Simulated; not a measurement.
The system is PtSe.

```
CELL_PARAMETERS angstrom
0.00000 2.79841 2.79841
2.79841 0.00000 2.79841
2.79841 2.79841 0.00000
ATOMIC_POSITIONS crystal
Pt 0.50000 0.50000 0.50000
Se 0.00000 0.00000 0.00000
```

The cell comes from a database or a generator and needn't be the stable form of this composition.

- Program: an electronic-structure code
- Task: relaxation of cell and atoms
- Functional: PBE0
- Potentials or basis: built-in PAW
- Cutoff: 420 eV (not typed: the program's choice for these potentials)
- k mesh: 4 × 4 × 4
- Occupations: fermi-dirac, width 0.05 eV
- Spin: no spin polarisation

At the start: volume 21.91 Å³/atom.

Problem. How do energy, volume and symmetry change on relaxing?

Solution. It ends after 6 steps and the volume is 18.35 Å³/atom (-16.2 %); space group Fm-3m (No. 225, to 0.05 Å).

The path:
| step | energy change (eV) | largest force (eV/Å) | volume (Å³) |
| --- | --- | --- | --- |
| 1 | 0.0000 | 0.0000 | 43.83 |
| 2 | -0.4144 | 0.0000 | 37.73 |
| 3 | -0.4240 | 0.0000 | 36.26 |
| 4 | -0.4264 | 0.0000 | 36.73 |
| 5 | -0.4264 | 0.0000 | 36.71 |
| 6 | -0.4242 | 0.0000 | 36.71 |

Final structure:
```
Pt Se
1.0
     0.00000    2.63785    2.63785
     2.63785    0.00000    2.63785
     2.63785    2.63785    0.00000
Pt Se
1 1
Direct
  0.50000 0.50000 0.50000
  0.00000 0.00000 0.00000
```

Caveat: the k mesh is coarse (spacing up to 0.49 Å⁻¹), so the values aren't converged, least of all with exact exchange; the volume moved by over 15 %; the plane-wave basis is chosen anew once the cell has moved, so the energies of steps on either side of that aren't comparable; the PAW data sets come from PBE, with cores solved anew for the run's functional, which leaves a small shift of forces and pressure.

A run of the PBE0 cell relaxation behind this (2 atoms in its input) took 33 s on 2 threads of Arm Neoverse V2, with a peak memory of 0.74 GiB. The command was `dft run input.yaml --threads 2 --pin off --max-ram 5632MiB --backend cpu --events-out ev --progress --plain --runs-dir out`. The host was shared with other jobs. The program was a development build.
